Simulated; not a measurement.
# ZnGeAs2: a trial structure relaxed, part 3 of 3

Aim: relax ZnGeAs2 from this start, layered alpha-NaFeO2 type (R-3m, No. 166), and see where it ends.

DFT PBE, scalar-relativistic, plane waves, PAW.

### 4 Relaxing cell and atoms


The input, input.yaml:

```yaml
crystal:
  lattice:
    - [1.8429304541, 1.0640163938, 6.5418014532]
    - [-1.8429304541, 1.0640163938, 6.5418014532]
    - [0.0, -2.1280327875, 6.5418014532]
  atoms:
    - { symbol: Zn, position: [0.0, 0.0, 0.0] }
    - { symbol: Ge, position: [0.5, 0.5, 0.5] }
    - { symbol: As, position: [0.2499315995, 0.2499315995, 0.2499315995] }
    - { symbol: As, position: [0.7500684005, 0.7500684005, 0.7500684005] }
basis:
  ecutwfc: 420
kpoints:
  mp_grid: { grid: [12, 12, 12] }
hamiltonian:
  xc: pbe
scf:
  occupations: { method: gaussian, width: 0.1 }
output:
  forces: true
  stress: true
  eigenvalues: true
relax:
  adjacent_minimum: "off"
  f_tol: 0.01
  max_steps: 80
  cell: { stress_tol: 0.05 }
```

The run is started by

```bash
> dft run input.yaml --threads 1 --pin off --max-ram 2560MiB --backend cpu --events-out ev --progress --plain --runs-dir out
```

What it wrote:

```text
Warning: RAYON_NUM_THREADS=1 ignored (pool sized by the plan → 1); use --threads N
basis.fft_grid_basis auto: the FFT boxes are laid along the combinations [[1, 0, -1], [0, 1, -1], [0, 0, 1]] of the cell's own vectors, 3.686, 3.686 and 6.879 Å long. The dense box has 25×25×48 points. Along the cell's own vectors, as sized, it would have 48×48×48, 3.69 times as many. Of the 12 symmetry operations that the crystal satisfies within crystal.symmetry.tolerance (time reversal apart; of a slab, those that keep its plane) the dense box along the cell's own vectors carries 12, and the one as laid loses 8 of those. basis.fft_grid_basis: typed keeps the cell's own vectors: state it where this run's energies or levels are differenced outside the engine with another run's, or held beside a run that keeps those vectors.
Engine: dft, aarch64-unknown-linux-gnu
Pseudopotentials: kind: paw
Pseudopotential: Zn, paw, valence charge 12, recommended cutoff 420 eV (normal), Zn.paw
Pseudopotential: Ge, paw, valence charge 14, recommended cutoff 420 eV (normal), Ge.paw
Pseudopotential: As, paw, valence charge 15, recommended cutoff 420 eV (normal), As.paw
Functional definition: PBE
  parameter kappa = 0.804
  parameter beta = 0.06672455060314922
  exchange = pbe_x(kappa = kappa, mu = beta*pi^2/3)
  correlation = pbe_c(beta = beta)
Crystal: 4 atoms, lattice volume = 76.967 Å³
Basis set: ecut = 420 eV, 1509 PW (Γ), FFT grids on a1−a3, a2−a3, a3, exchange–correlation on 50×50×96 points (8 copies of the dense FFT grid, shifted against one another)
Bands: 34, of which v1, the nominal top of the filled ones, is band 28 counted from 1 (27 counted from 0)
Symmetry: 12 space group operations
Space group: R-3m (ITA 166), of the structure as read, at distance tolerance 4.3e-5 Å
k-points: 189 of 1728
Non-local potential: Zn, projectors of the file, l = 0: 2, l = 1: 2, l = 2: 3, l = 3: 1
Non-local potential: Ge, projectors of the file, l = 0: 2, l = 1: 2, l = 2: 3, l = 3: 1
Non-local potential: As, projectors of the file, l = 0: 2, l = 1: 2, l = 2: 3, l = 3: 1
PAW form: soft (Blöchl's): semilocal exchange-correlation on the pseudo side does not see the compensation charge
PAW one-centre angular grid: Zn, 590 points (default); XC on 64 Gauss nodes
PAW one-centre angular grid: Ge, 590 points (default); XC on 64 Gauss nodes
PAW one-centre angular grid: As, 590 points (default); XC on 64 Gauss nodes
Initial density: superposition of atomic densities (neutral atoms: chi_scale 0, normalization atom), corrected by the library's trained network
Initial wavefunctions: pseudopotential atomic-orbital guess
Functional: x = pbe(κ = 0.804, μ = 0.2195149727645171), c = pbe(β = 0.06672455060314922)
SCF iter   1: F=—  HF=-17325.894913 eV  |F-HF|=—  |Δ(HF+E_count)|=         —  Δρ=2.11e-3  dr2=1.09e-2  ethr=1.77e-3  ⟨swp⟩=5.2  Hψ=25211  notcnv=0
preconditioner: auto → Kerker (q_TF=auto, 2.587 Å⁻¹)  [metal: Δε(μ)=0.019 eV  Ē_g=15.006 eV  σ=0.100 eV  W_gap=0.11  n_scr=28 (ndim 8)  ℏωp=25.4 eV  f_vac=0.000  D(μ)=2.22/eV (n_scr^D=16)]
SCF iter   2: F=—  HF=-17325.893053 eV  |F-HF|=—  |Δ(HF+E_count)|=   1.86e-3  Δρ=1.44e-3  dr2=5.71e-3  ethr=1.94e-5  ⟨swp⟩=1.0  Hψ=7940  notcnv=0
SCF iter   3: F=—  HF=-17325.892355 eV  |F-HF|=—  |Δ(HF+E_count)|=   6.98e-4  Δρ=7.78e-4  dr2=3.75e-4  ethr=1.02e-5  ⟨swp⟩=2.0  Hψ=9555  notcnv=0
SCF iter   4: F=—  HF=-17325.891979 eV  |F-HF|=—  |Δ(HF+E_count)|=   3.76e-4  Δρ=3.08e-4  dr2=7.60e-5  ethr=6.69e-7  ⟨swp⟩=2.0  Hψ=9549  notcnv=0
SCF iter   5: F=—  HF=-17325.892016 eV  |F-HF|=—  |Δ(HF+E_count)|=   3.69e-5  Δρ=2.71e-4  dr2=5.93e-5  ethr=1.36e-7  ⟨swp⟩=2.0  Hψ=9547  notcnv=0
SCF iter   6: F=—  HF=-17325.891987 eV  |F-HF|=—  |Δ(HF+E_count)|=   2.82e-5  Δρ=9.07e-5  dr2=9.90e-6  ethr=1.06e-7  ⟨swp⟩=2.0  Hψ=9481  notcnv=0
SCF iter   7: F=—  HF=-17325.891985 eV  |F-HF|=—  |Δ(HF+E_count)|=   2.65e-6  Δρ=2.53e-5  dr2=5.55e-7  ethr=1.77e-8  ⟨swp⟩=2.0  Hψ=9555  notcnv=0
SCF iter   8: F=—  HF=-17325.891985 eV  |F-HF|=—  |Δ(HF+E_count)|=   1.24e-7  Δρ=1.18e-5  dr2=1.27e-7  ethr=9.91e-10  ⟨swp⟩=2.0  Hψ=11449  notcnv=0
SCF iter   9: F=-17325.891985 eV  HF=-17325.891985 eV  |F-HF|=4.70e-9  |Δ(HF+E_count)|=   1.54e-7  Δρ=3.45e-6  dr2=1.20e-8  ethr=1.79e-10  ⟨swp⟩=8.7  Hψ=29182  notcnv=0
SCF 1 converged in 9 iterations: F = -17325.891985 eV  dr2 = 1.20e-8
relax step   1: F+E_penalty+E_count = -17325.89198474 eV  Δ(F+E_penalty+E_count) = +0.000e0 eV  max|allowed force component| = 4.193e-2 eV/Å  Δτ_max = 0.0000 Å  P = +0.091 GPa  Ω = 76.967 Å³  (9 SCF iters, dr2 threshold 1.00e-7 eV, accepted)
Crystal: 4 atoms, lattice volume = 77.389 Å³
Basis set: ecut = 420 eV, 1515 PW (Γ), FFT grids on a1−a3, a2−a3, a3, exchange–correlation on 50×50×96 points (8 copies of the dense FFT grid, shifted against one another)
Initial density: handed on by an earlier stage of this run
Initial wavefunctions: those handed on with the density
iter 1 solved again at ethr=6.49e-6 eV; its pass at ethr=3.10e-3 eV (dr2=3.64e-3 eV) is discarded
SCF iter   1: F=—  HF=-17325.925216 eV  |F-HF|=—  |Δ(HF+E_count)|=         —  Δρ=2.34e-3  dr2=3.10e-3  ethr=6.49e-6  ⟨swp⟩=2.0  Hψ=37341  notcnv=0
preconditioner: auto → Kerker (q_TF=auto, 2.585 Å⁻¹)  [metal: Δε(μ)=0.008 eV  Ē_g=14.984 eV  σ=0.100 eV  W_gap=0.04  n_scr=28 (ndim 8)  ℏωp=25.3 eV  f_vac=0.000  D(μ)=2.33/eV (n_scr^D=16)]
SCF iter   2: F=—  HF=-17325.925161 eV  |F-HF|=—  |Δ(HF+E_count)|=   5.51e-5  Δρ=1.41e-3  dr2=1.16e-3  ethr=5.54e-6  ⟨swp⟩=1.8  Hψ=6715  notcnv=0
SCF iter   3: F=—  HF=-17325.925334 eV  |F-HF|=—  |Δ(HF+E_count)|=   1.72e-4  Δρ=6.30e-4  dr2=2.11e-4  ethr=2.07e-6  ⟨swp⟩=2.0  Hψ=8669  notcnv=0
SCF iter   4: F=—  HF=-17325.925217 eV  |F-HF|=—  |Δ(HF+E_count)|=   1.17e-4  Δρ=1.58e-4  dr2=1.33e-5  ethr=3.77e-7  ⟨swp⟩=3.0  Hψ=9231  notcnv=0
SCF iter   5: F=—  HF=-17325.925220 eV  |F-HF|=—  |Δ(HF+E_count)|=   3.39e-6  Δρ=4.19e-5  dr2=1.35e-6  ethr=2.38e-8  ⟨swp⟩=2.0  Hψ=8879  notcnv=0
SCF iter   6: F=-17325.925220 eV  HF=-17325.925220 eV  |F-HF|=9.14e-8  |Δ(HF+E_count)|=   3.47e-8  Δρ=1.55e-5  dr2=2.24e-7  ethr=7.14e-10  ⟨swp⟩=7.1  Hψ=35262  notcnv=0
SCF 2 converged in 6 iterations: F = -17325.925220 eV  dr2 = 2.24e-7
relax step   2: F+E_penalty+E_count = -17325.92521998 eV  Δ(F+E_penalty+E_count) = -3.324e-2 eV  max|allowed force component| = 6.266e-2 eV/Å  Δτ_max = 0.0066 Å  P = -0.301 GPa  Ω = 77.389 Å³  energy of the carried Pulay correction = -1.144e-4 eV  (6 SCF iters, dr2 threshold 4.00e-7 eV, accepted)
Crystal: 4 atoms, lattice volume = 76.878 Å³
Basis set: ecut = 420 eV, 1503 PW (Γ), FFT grids on a1−a3, a2−a3, a3, exchange–correlation on 50×50×96 points (8 copies of the dense FFT grid, shifted against one another)
iter 1 solved again at ethr=2.23e-6 eV; its pass at ethr=3.10e-3 eV (dr2=1.25e-3 eV) is discarded
SCF iter   1: F=—  HF=-17325.931561 eV  |F-HF|=—  |Δ(HF+E_count)|=         —  Δρ=1.63e-3  dr2=1.21e-3  ethr=2.23e-6  ⟨swp⟩=2.5  Hψ=40062  notcnv=0
preconditioner: auto → Kerker (q_TF=auto, 2.588 Å⁻¹)  [metal: Δε(μ)=0.010 eV  Ē_g=15.021 eV  σ=0.100 eV  W_gap=0.05  n_scr=28 (ndim 8)  ℏωp=25.4 eV  f_vac=0.000  D(μ)=2.18/eV (n_scr^D=16)]
SCF iter   2: F=—  HF=-17325.931494 eV  |F-HF|=—  |Δ(HF+E_count)|=   6.72e-5  Δρ=9.28e-4  dr2=4.15e-4  ethr=2.16e-6  ⟨swp⟩=2.0  Hψ=7383  notcnv=0
SCF iter   3: F=—  HF=-17325.931565 eV  |F-HF|=—  |Δ(HF+E_count)|=   7.13e-5  Δρ=5.27e-4  dr2=1.18e-4  ethr=7.40e-7  ⟨swp⟩=2.2  Hψ=9622  notcnv=0
SCF iter   4: F=—  HF=-17325.931499 eV  |F-HF|=—  |Δ(HF+E_count)|=   6.59e-5  Δρ=1.00e-4  dr2=8.20e-6  ethr=2.11e-7  ⟨swp⟩=3.0  Hψ=9441  notcnv=0
SCF iter   5: F=—  HF=-17325.931501 eV  |F-HF|=—  |Δ(HF+E_count)|=   2.05e-6  Δρ=2.55e-5  dr2=4.63e-7  ethr=1.46e-8  ⟨swp⟩=2.0  Hψ=9780  notcnv=0
SCF iter   6: F=-17325.931501 eV  HF=-17325.931501 eV  |F-HF|=3.20e-8  |Δ(HF+E_count)|=   3.32e-8  Δρ=8.66e-6  dr2=5.39e-8  ethr=7.14e-10  ⟨swp⟩=6.9  Hψ=33085  notcnv=0
SCF 3 converged in 6 iterations: F = -17325.931501 eV  dr2 = 5.39e-8
relax step   3: F+E_penalty+E_count = -17325.93150109 eV  Δ(F+E_penalty+E_count) = -6.281e-3 eV  max|allowed force component| = 2.878e-2 eV/Å  Δτ_max = 0.0174 Å  P = +0.151 GPa  Ω = 76.878 Å³  energy of the carried Pulay correction = +2.433e-5 eV  (6 SCF iters, dr2 threshold 4.00e-7 eV, accepted)
Crystal: 4 atoms, lattice volume = 77.084 Å³
iter 1 solved again at ethr=1.05e-7 eV; its pass at ethr=3.10e-3 eV (dr2=5.87e-5 eV) is discarded
SCF iter   1: F=—  HF=-17325.931616 eV  |F-HF|=—  |Δ(HF+E_count)|=         —  Δρ=3.54e-4  dr2=6.18e-5  ethr=1.05e-7  ⟨swp⟩=3.4  Hψ=35976  notcnv=0
preconditioner: auto → Kerker (q_TF=auto, 2.587 Å⁻¹)  [metal: Δε(μ)=0.004 eV  Ē_g=15.010 eV  σ=0.100 eV  W_gap=0.02  n_scr=28 (ndim 8)  ℏωp=25.4 eV  f_vac=0.000  D(μ)=2.15/eV (n_scr^D=16)]
SCF iter   2: F=—  HF=-17325.931620 eV  |F-HF|=—  |Δ(HF+E_count)|=   3.97e-6  Δρ=2.07e-4  dr2=2.57e-5  ethr=1.05e-7  ⟨swp⟩=2.0  Hψ=7073  notcnv=0
SCF iter   3: F=—  HF=-17325.931622 eV  |F-HF|=—  |Δ(HF+E_count)|=   2.47e-6  Δρ=1.05e-4  dr2=5.02e-6  ethr=4.58e-8  ⟨swp⟩=2.3  Hψ=9803  notcnv=0
SCF iter   4: F=—  HF=-17325.931619 eV  |F-HF|=—  |Δ(HF+E_count)|=   3.11e-6  Δρ=3.04e-5  dr2=1.03e-6  ethr=8.97e-9  ⟨swp⟩=3.0  Hψ=9645  notcnv=0
SCF iter   5: F=—  HF=-17325.931619 eV  |F-HF|=—  |Δ(HF+E_count)|=   9.24e-8  Δρ=6.32e-6  dr2=4.64e-8  ethr=1.11e-10  ⟨swp⟩=5.0  Hψ=38438  notcnv=0
SCF iter   6: F=-17325.931619 eV  HF=-17325.931619 eV  |F-HF|=8.58e-9  |Δ(HF+E_count)|=   3.28e-8  Δρ=3.79e-6  dr2=9.97e-9  ethr=8.29e-11  ⟨swp⟩=5.1  Hψ=28609  notcnv=0
SCF 4 converged in 6 iterations: F = -17325.931619 eV  dr2 = 9.97e-9
relax step   4: F+E_penalty+E_count = -17325.93161927 eV  Δ(F+E_penalty+E_count) = -1.182e-4 eV  max|allowed force component| = 1.276e-2 eV/Å  Δτ_max = 0.0078 Å  P = -0.064 GPa  Ω = 77.084 Å³  energy of the carried Pulay correction = -3.175e-5 eV  (6 SCF iters, dr2 threshold 6.21e-8 eV, accepted)
Crystal: 4 atoms, lattice volume = 77.023 Å³
iter 1 solved again at ethr=8.86e-9 eV; its pass at ethr=3.10e-3 eV (dr2=4.96e-6 eV) is discarded
SCF iter   1: F=—  HF=-17325.931671 eV  |F-HF|=—  |Δ(HF+E_count)|=         —  Δρ=1.03e-4  dr2=5.17e-6  ethr=8.86e-9  ⟨swp⟩=3.6  Hψ=35205  notcnv=0
preconditioner: auto → Kerker (q_TF=auto, 2.587 Å⁻¹)  [metal: Δε(μ)=0.003 eV  Ē_g=15.015 eV  σ=0.100 eV  W_gap=0.02  n_scr=28 (ndim 8)  ℏωp=25.4 eV  f_vac=0.000  D(μ)=2.16/eV (n_scr^D=16)]
SCF iter   2: F=—  HF=-17325.931676 eV  |F-HF|=—  |Δ(HF+E_count)|=   5.35e-6  Δρ=5.98e-5  dr2=2.14e-6  ethr=8.86e-9  ⟨swp⟩=2.0  Hψ=7312  notcnv=0
SCF iter   3: F=—  HF=-17325.931676 eV  |F-HF|=—  |Δ(HF+E_count)|=   2.47e-7  Δρ=3.25e-5  dr2=4.78e-7  ethr=3.82e-9  ⟨swp⟩=2.5  Hψ=10867  notcnv=0
SCF iter   4: F=—  HF=-17325.931676 eV  |F-HF|=—  |Δ(HF+E_count)|=   2.90e-7  Δρ=8.51e-6  dr2=8.42e-8  ethr=8.53e-10  ⟨swp⟩=3.0  Hψ=9429  notcnv=0
SCF iter   5: F=-17325.931676 eV  HF=-17325.931676 eV  |F-HF|=5.80e-9  |Δ(HF+E_count)|=   3.05e-9  Δρ=1.67e-6  dr2=2.27e-9  ethr=2.32e-11  ⟨swp⟩=4.4  Hψ=33342  notcnv=0
SCF 5 converged in 5 iterations: F = -17325.931676 eV  dr2 = 2.27e-9
relax step   5: F+E_penalty+E_count = -17325.93167605 eV  Δ(F+E_penalty+E_count) = -5.678e-5 eV  max|allowed force component| = 1.407e-5 eV/Å  Δτ_max = 0.0024 Å  P = -0.001 GPa  Ω = 77.023 Å³  energy of the carried Pulay correction = -1.523e-5 eV  (5 SCF iters, dr2 threshold 1.30e-8 eV, accepted)
Basis set: ecut = 420 eV, 1503 PW (Γ), FFT grids on a1−a3, a2−a3, a3, exchange–correlation on 54×54×90 points (8 copies of the dense FFT grid, shifted against one another)
Initial wavefunctions: pseudopotential atomic-orbital guess (no wavefunctions were taken with the density)
iter 1 solved again at ethr=6.81e-8 eV; its pass at ethr=3.10e-3 eV (dr2=3.81e-5 eV) is discarded
SCF iter   1: F=—  HF=-17325.929357 eV  |F-HF|=—  |Δ(HF+E_count)|=         —  Δρ=6.72e-4  dr2=7.85e-6  ethr=6.81e-8  ⟨swp⟩=2.1  Hψ=38446  notcnv=0
preconditioner: auto → Kerker (q_TF=auto, 2.587 Å⁻¹)  [metal: Δε(μ)=0.003 eV  Ē_g=15.015 eV  σ=0.100 eV  W_gap=0.01  n_scr=28 (ndim 8)  ℏωp=25.4 eV  f_vac=0.000  D(μ)=2.16/eV (n_scr^D=16)]
SCF iter   2: F=—  HF=-17325.931198 eV  |F-HF|=—  |Δ(HF+E_count)|=   1.84e-3  Δρ=3.41e-4  dr2=2.03e-6  ethr=1.40e-8  ⟨swp⟩=2.0  Hψ=8124  notcnv=0
SCF iter   3: F=—  HF=-17325.931834 eV  |F-HF|=—  |Δ(HF+E_count)|=   6.36e-4  Δρ=1.73e-5  dr2=8.19e-8  ethr=3.63e-9  ⟨swp⟩=2.0  Hψ=8060  notcnv=0
SCF iter   4: F=—  HF=-17325.931834 eV  |F-HF|=—  |Δ(HF+E_count)|=   3.60e-7  Δρ=3.56e-6  dr2=4.93e-9  ethr=1.46e-10  ⟨swp⟩=2.0  Hψ=9777  notcnv=0
SCF iter   5: F=—  HF=-17325.931834 eV  |F-HF|=—  |Δ(HF+E_count)|=   2.76e-8  Δρ=1.01e-6  dr2=1.01e-9  ethr=8.81e-12  ⟨swp⟩=2.9  Hψ=12160  notcnv=0
SCF iter   6: F=—  HF=-17325.931834 eV  |F-HF|=—  |Δ(HF+E_count)|=  1.93e-10  Δρ=5.38e-7  dr2=3.47e-10  ethr=1.80e-12  ⟨swp⟩=2.4  Hψ=9099  notcnv=0
SCF iter   7: F=-17325.931834 eV  HF=-17325.931834 eV  |F-HF|=3.64e-12  |Δ(HF+E_count)|=  6.91e-11  Δρ=1.95e-7  dr2=3.37e-11  ethr=1.00e-12  ⟨swp⟩=3.0  Hψ=24340  notcnv=0
SCF 6 converged in 7 iterations: F = -17325.931834 eV  dr2 = 3.37e-11
relax step   6: F+E_penalty+E_count = -17325.93183447 eV  Δ(F+E_penalty+E_count) = -1.584e-4 eV  max|allowed force component| = 1.381e-4 eV/Å  Δτ_max = 0.0000 Å  P = +0.002 GPa  Ω = 77.023 Å³  stress off target by 5.01e-3 GPa  SCF on the basis re-selected at this cell (its energy is not comparable with the rows above)  (7 SCF iters)
basis re-selected at this cell: Δ(F+E_penalty+E_count) = -1.584e-4 eV, ΔP = +0.003 GPa vs the last step (what re-selecting the basis moved, of the pressure what is left beyond the Pulay correction that the steps carried, after the strain that the cell walked since its last selection, with what the two solves' SCF thresholds leave and, on support functions, any second-order correction that the steps lacked; it is no measure of the basis error at this ecutwfc). The dense FFT grid was sized anew with the basis: this SCF ran on 27×27×45 points, the steps before it on 25×25×48, so part of this shift can come from that change (see relax.cell in the input reference). This SCF's stress stands 5.01e-3 GPa from its target on what of the cell is left free (relax.cell.stress_tol is 5.00e-2 GPa) and its largest allowed force component is 1.38e-4 eV/Å (relax.f_tol is 1.00e-2 eV/Å): within both
SCF converged after 7 iterations
Free energy (F): -17325.931834 eV
Harris-Foulkes:  -17325.931834 eV  (|F-HF|=3.64e-12)
Internal energy: -17325.921046 eV  (E = F + TS)
E sigma→0 (E₀):  -17325.926440 eV
Entropy (-TS):   -0.010788 eV (-2.697 meV/atom)
Fermi energy:    10.310507 eV
--- Per-component energies (eV) ---
  E_band       = -531.295003
  E_kinetic    = 446.314568
  E_local      = -6993.249191  (includes V_loc(G=0)·N_el)
  E_nonlocal   = -312.716076
  E_hartree    = 3420.676489
  E_xc         = -370.947774
  E_vxc        = -274.690950  (∫ρ·V_xc dr)
  E_paw        = -7513.871169  (= ΣΔE_a)
  E_vpaw       = -238.306330  (= ΣTr[D̂ρ^β])
  E_aug_tail   = -0.000068  (compensation charges beyond the density's cutoff)
  E_ewald      = -6002.127826
  E_smearing   = -0.010788  (= −TS)
  E_closure    = -0.000000  (closes the sum)
  Σ components = -17325.931834   (vs F -17325.931834, Δ=0.00e0)
--- Forces (eV/Å), atoms counted from 1 ---
  atom   1  Zn    -0.00000000     0.00000000    -0.00000000
  atom   2  Ge    -0.00000000     0.00000000     0.00000000
  atom   3  As     0.00000000     0.00000000     0.00013811
  atom   4  As    -0.00000000    -0.00000000    -0.00013811
  max |Σ_I F_I| component: 5.78e-19 eV/Å
--- Stress (GPa, compression-positive) ---
        0.005006       0.000000       0.000000
        0.000000       0.005006      -0.000000
        0.000000      -0.000000      -0.003948
  P = ⅓ Tr σ = 0.0020 GPa (0.020 kbar)
--- Band table (eV; the first three rows and the last of 189) ---
  k-point 0: bands = ["-25.1151", "-25.1151", "-25.1145", "-25.1145", "-25.1104", "-25.1097", "-25.1077", "-25.1077", "-25.1061", "-25.1061", "-14.2409", "-14.2409", "-14.2323", "-14.2265", "-14.2265", "-3.0435", "-0.5395", "2.2202", "3.2081", "3.2081", "3.3895", "3.3895", "3.5199", "9.8521", "10.1094", "10.1094", "10.2420", "10.7097", "10.7097", "12.9392", "13.0303", "13.0303", "15.1781", "17.7275"]
  k-point 1: bands = ["-25.1152", "-25.1151", "-25.1146", "-25.1145", "-25.1103", "-25.1096", "-25.1076", "-25.1075", "-25.1061", "-25.1060", "-14.2414", "-14.2406", "-14.2319", "-14.2267", "-14.2262", "-2.9571", "-0.5015", "2.3022", "3.2134", "3.2135", "3.3870", "3.3897", "3.5251", "8.6157", "9.7133", "9.8996", "10.2519", "10.5427", "11.3376", "12.5432", "13.3782", "13.7344", "15.9653", "17.0952"]
  k-point 2: bands = ["-25.1152", "-25.1150", "-25.1149", "-25.1144", "-25.1101", "-25.1094", "-25.1076", "-25.1071", "-25.1063", "-25.1058", "-14.2431", "-14.2401", "-14.2311", "-14.2269", "-14.2252", "-2.7005", "-0.3919", "2.4977", "3.2257", "3.2436", "3.3794", "3.3932", "3.5539", "7.3195", "8.2880", "9.4451", "10.0782", "10.1780", "11.5424", "12.8500", "14.1349", "14.5023", "15.5954", "16.6855"]
  k-point 188: bands = ["-25.1148", "-25.1148", "-25.1147", "-25.1147", "-25.1101", "-25.1100", "-25.1070", "-25.1070", "-25.1068", "-25.1068", "-14.2409", "-14.2409", "-14.2323", "-14.2265", "-14.2265", "-2.5525", "-1.7308", "3.2092", "3.2092", "3.2579", "3.3889", "3.3889", "4.6192", "6.5469", "10.0976", "10.0976", "10.5178", "10.5178", "12.1539", "12.8440", "13.9128", "13.9128", "15.7004", "16.1479"]
--- Relaxed structure (5 steps of the walk, 5 accepted, 1 SCFs on fresh bases) ---
  F+E_penalty+E_count = -17325.93183447 eV   max|allowed force component| = 1.381e-4 eV/Å   (the final SCF, on the basis selected at the relaxed cell)
  cell:  # Å, volume = 77.0233 Å³
    - [1.8973755909367536, 1.0954503081968958, 6.176247549859422]
    - [-1.8973755909367536, 1.0954503081968958, 6.176247549859422]
    - [1.976064126879379e-34, -2.190900616346586, 6.176247549867794]
  atoms:
    - { symbol: Zn, position: [1.1747365888653729e-34, 1.2427728318006932e-34, 1.2134683995422734e-34] }
    - { symbol: Ge, position: [0.5, 0.5, 0.4999999999999999] }
    - { symbol: As, position: [0.2514367942478891, 0.2514367942478891, 0.25143679424788906] }
    - { symbol: As, position: [0.7485632057521109, 0.7485632057521109, 0.7485632057521108] }
```

Wall time 3.3 min (1 thread of Arm Neoverse V1, shared host); peak memory 0.65 GiB.

Step by step:

| step | energy from step 1 (eV/cell) | largest force component (eV/Å) | pressure (GPa) | volume (Å³) |
| --- | --- | --- | --- | --- |
| 1 | 0.0000 | 0.0419 | 0.09 | 76.97 |
| 2 | -0.0332 | 0.0627 | -0.30 | 77.39 |
| 3 | -0.0395 | 0.0288 | 0.15 | 76.88 |
| 4 | -0.0396 | 0.0128 | -0.06 | 77.08 |
| 5 | -0.0397 | 0.0000 | 0.00 | 77.02 |
| 6 | -0.0398 | 0.0001 | 0.00 | 77.02 |

Step 1 is the start. Step 6 repeats the geometry before it on a plane-wave basis chosen anew for that cell, so its energy need not be comparable with the rows above.

Lengths and angles in the start's conventional setting:

|  | before | after | change |
| --- | --- | --- | --- |
| a (Å) | 3.686 | 3.795 | +3.0 % |
| b (Å) | 3.686 | 3.795 | +3.0 % |
| c (Å) | 19.625 | 18.529 | -5.6 % |
| volume (Å³/atom) | 19.24 | 19.26 | +0.1 % |
| shortest distance (Å) | 2.683 | 2.665 | -0.7 % |
| space group (0.01 Å) | R-3m | R-3m | same |

Forces and stress were held to the start's 12 operations: a distortion of lower symmetry was not tested.

### 5 Results

The summary covers parts 1 to 3. Changes of volume or cell count from the first structure of part 1.

Formation energies count from the elements, computed with the same settings in runs not shown here.

```
                          quantity                                                                        value
               cell (conventional)  a = 3.795 Å, b = 3.795 Å, c = 18.529 Å, α = 90.00°, β = 90.00°, γ = 120.00°
                       space group                                                               R-3m (No. 166)
                            volume                                                                19.26 Å³/atom
                   gap on the mesh                                                                 none (metal)
formation energy from the elements                                                               +0.089 eV/atom
```

**Reading.** The space group stayed R-3m, and from the first guess the volume went from 23.33 to 19.26 Å³/atom. The formation energy of +0.09 eV/atom is positive, so the elements lie lower than this structure; another structure of the compound can lie lower.

